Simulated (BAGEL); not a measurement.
# GeH2BrCl (SMILES [Cl][GeH2][Br]) at RI-MP2/def2-SVP (density fitting with qzvpp-jkfit)

What is the energy change on altering one bond length of GeH2BrCl at RI-MP2/def2-SVP (density fitting with qzvpp-jkfit)? 

The calculation is run with BAGEL 1.2.2.

## (1) The molecule

GeH2BrCl has 5 atoms, charge 0, and is taken as a singlet. SMILES: `[Cl][GeH2][Br]`. The shape is that of a PBE0-D4/def2-TZVP optimisation.

Bond lengths: Cl1–Ge2 2.141 Å, Ge2–Br3 2.293 Å, Ge2–H4 1.529 Å, Ge2–H5 1.529 Å. Angles: Cl1–Ge2–Br3 108.7°, Cl1–Ge2–H4 108.0°, Cl1–Ge2–H5 108.0°, Br3–Ge2–H4 108.3°, Br3–Ge2–H5 108.3°, H4–Ge2–H5 115.4°.

## (2) The energy at RI-MP2/def2-SVP (density fitting with qzvpp-jkfit)

input.json reads:

```json
{ "bagel" : [

{
  "title" : "molecule",
  "basis" : "svp",
  "df_basis" : "qzvpp-jkfit",
  "angstrom" : "true",
  "geometry" : [
    { "atom" : "Cl", "xyz" : [   -1.724600,    0.413900,    1.007300 ] },
    { "atom" : "Ge", "xyz" : [    0.005200,    0.029700,   -0.194800 ] },
    { "atom" : "Br", "xyz" : [    1.631600,   -0.892800,    1.133200 ] },
    { "atom" : "H", "xyz" : [   -0.380900,   -0.993400,   -1.263200 ] },
    { "atom" : "H", "xyz" : [    0.518600,    1.369000,   -0.723800 ] }
  ]
},
{ "title" : "hf" },
{ "title" : "mp2", "ncore" : 23 }

]}
```

Command:

```
$ BAGEL_NUM_THREADS=1 BAGEL input.json > input.out
```

Output:

```text
* using 1 threads per process

  ===============================================================
  ===============================================================

  *** Geometry ***

  { "atom" : "Cl", "xyz" : [     -3.259022,      0.782158,      1.903521 ] },
  { "atom" : "Ge", "xyz" : [      0.009827,      0.056125,     -0.368119 ] },
  { "atom" : "Br", "xyz" : [      3.083277,     -1.687147,      2.141438 ] },
  { "atom" : "H", "xyz" : [     -0.719797,     -1.877254,     -2.387102 ] },
  { "atom" : "H", "xyz" : [      0.980012,      2.587035,     -1.367784 ] },

  Number of auxiliary basis functions:      696

  Since a DF basis is specified, we compute 2- and 3-index integrals:
    o Being stored without compression. Storage requirement is 0.047 GB

  Number of basis functions:       92
  Number of electrons      :       86

    * METHOD: MOLECULE                             1.50

  *** RHF ***

  === Nuclear Repulsion ===
   520.4430931462

      * DIIS with orbital gradients will be used.

  === RHF iteration (svp) ===
      0      -5107.76112874          0.00677793           0.33
      1      -5107.79974251          0.00341713           0.29
      2      -5107.80824337          0.00071868           0.31
      3      -5107.80872448          0.00021426           0.30
      4      -5107.80876555          0.00004170           0.42
      5      -5107.80876846          0.00001420           0.46
      6      -5107.80876883          0.00000487           0.47
      7      -5107.80876888          0.00000099           0.49
      8      -5107.80876888          0.00000020           0.45
      9      -5107.80876888          0.00000006           0.32
     10      -5107.80876888          0.00000002           0.39
     11      -5107.80876888          0.00000001           0.46
    * SCF iteration converged.

    * Permanent dipole moment:
           (   -0.097716,    -0.148527,     0.813385) a.u.

    * METHOD: HF                                   5.74

  *** RHF ***

  === Nuclear Repulsion ===
   520.4430931462

      * DIIS with orbital gradients will be used.

  === RHF iteration (svp) ===
      0      -5107.80876888          0.00000000           0.43
    * SCF iteration converged.

    * Permanent dipole moment:
           (   -0.097716,    -0.148527,     0.813384) a.u.

  === DF-MP2 calculation ===

    * freezing 23 orbitals
    * 3-index integral transformation done
    * assembly done

      MP2 correlation energy:   -0.5897168788      0.17

      MP2 total energy:       -5108.3984857607

    * METHOD: MP2                                  1.08

  ===============================================================
```

Run time: 9 s. Hardware: 1 thread of Intel Xeon at 2.50GHz (Skylake/Cascade Lake), shared host.

## (3) The distorted shape

job.json reads:

```json
{ "bagel" : [

{
  "title" : "molecule",
  "basis" : "svp",
  "df_basis" : "qzvpp-jkfit",
  "angstrom" : "true",
  "geometry" : [
    { "atom" : "Cl", "xyz" : [   -2.537781,    0.875139,    0.343316 ] },
    { "atom" : "Ge", "xyz" : [   -0.807981,    0.490939,   -0.858784 ] },
    { "atom" : "Br", "xyz" : [    1.631600,   -0.892800,    1.133200 ] },
    { "atom" : "H", "xyz" : [   -1.194081,   -0.532161,   -1.927184 ] },
    { "atom" : "H", "xyz" : [   -0.294581,    1.830239,   -1.387784 ] }
  ]
},
{
  "title" : "hf"
},
{
  "title" : "mp2",
  "ncore" : 23
}

]}
```

Command:

```
$ BAGEL_NUM_THREADS=1 BAGEL job.json > job.out
```

Output:

```text
* using 1 threads per process

  ===============================================================
  ===============================================================

  *** Geometry ***

  { "atom" : "Cl", "xyz" : [     -4.795711,      1.653773,      0.648773 ] },
  { "atom" : "Ge", "xyz" : [     -1.526863,      0.927740,     -1.622867 ] },
  { "atom" : "Br", "xyz" : [      3.083277,     -1.687147,      2.141438 ] },
  { "atom" : "H", "xyz" : [     -2.256486,     -1.005639,     -3.641850 ] },
  { "atom" : "H", "xyz" : [     -0.556677,      3.458650,     -2.622532 ] },

  Number of auxiliary basis functions:      696

  Since a DF basis is specified, we compute 2- and 3-index integrals:
    o Being stored without compression. Storage requirement is 0.047 GB

  Number of basis functions:       92
  Number of electrons      :       86

    * METHOD: MOLECULE                             1.27

  *** RHF ***

  === Nuclear Repulsion ===
   412.4535877511

      * DIIS with orbital gradients will be used.

  === RHF iteration (svp) ===
      0      -5107.59470474          0.00859161           0.41
      1      -5107.67116402          0.00604893           0.37
      2      -5107.70275585          0.00084547           0.39
      3      -5107.70393909          0.00028430           0.39
      4      -5107.70411309          0.00009009           0.40
      5      -5107.70413330          0.00002991           0.45
      6      -5107.70413585          0.00001065           0.46
      7      -5107.70413615          0.00000226           0.47
      8      -5107.70413616          0.00000085           0.46
      9      -5107.70413616          0.00000030           0.45
     10      -5107.70413616          0.00000010           0.40
     11      -5107.70413616          0.00000004           0.40
     12      -5107.70413616          0.00000002           0.41
     13      -5107.70413616          0.00000001           0.41
     14      -5107.70413616          0.00000001           0.41
    * SCF iteration converged.

    * Permanent dipole moment:
           (    1.462838,    -0.995988,     1.922592) a.u.

    * METHOD: HF                                   7.27

  *** RHF ***

  === Nuclear Repulsion ===
   412.4535877511

      * DIIS with orbital gradients will be used.

  === RHF iteration (svp) ===
      0      -5107.70413616          0.00000000           0.35
    * SCF iteration converged.

    * Permanent dipole moment:
           (    1.462839,    -0.995988,     1.922593) a.u.

  === DF-MP2 calculation ===

    * freezing 23 orbitals
    * 3-index integral transformation done
    * assembly done

      MP2 correlation energy:   -0.5926703246      0.15

      MP2 total energy:       -5108.2968064836

    * METHOD: MP2                                  0.93

  ===============================================================
```

Wall time 10 s (1 thread of Intel Xeon at 2.50GHz (Skylake/Cascade Lake), shared host).

## (4) Outcome

At RI-MP2/def2-SVP (density fitting with qzvpp-jkfit), 23 core orbitals frozen:

| quantity | value |
| --- | --- |
| first shape: total energy | -5108.39849 Eh |
| first shape: correlation energy (23 core orbitals frozen) | -589.7 mEh |
| distorted shape: total energy | -5108.29681 Eh |
| distorted shape: correlation energy (23 core orbitals frozen) | -592.7 mEh |
| energy change with the Ge2–Br3 bond stretched from 2.293 to 3.440 Å | 2.767 eV |

In words: With the Ge2–Br3 bond stretched from 2.293 to 3.440 Å the energy rises by 2.77 eV (64 kcal/mol). The first shape isn't relaxed at this level, so the change isn't measured from a minimum. A restricted reference can't describe the breaking bond well at this length.
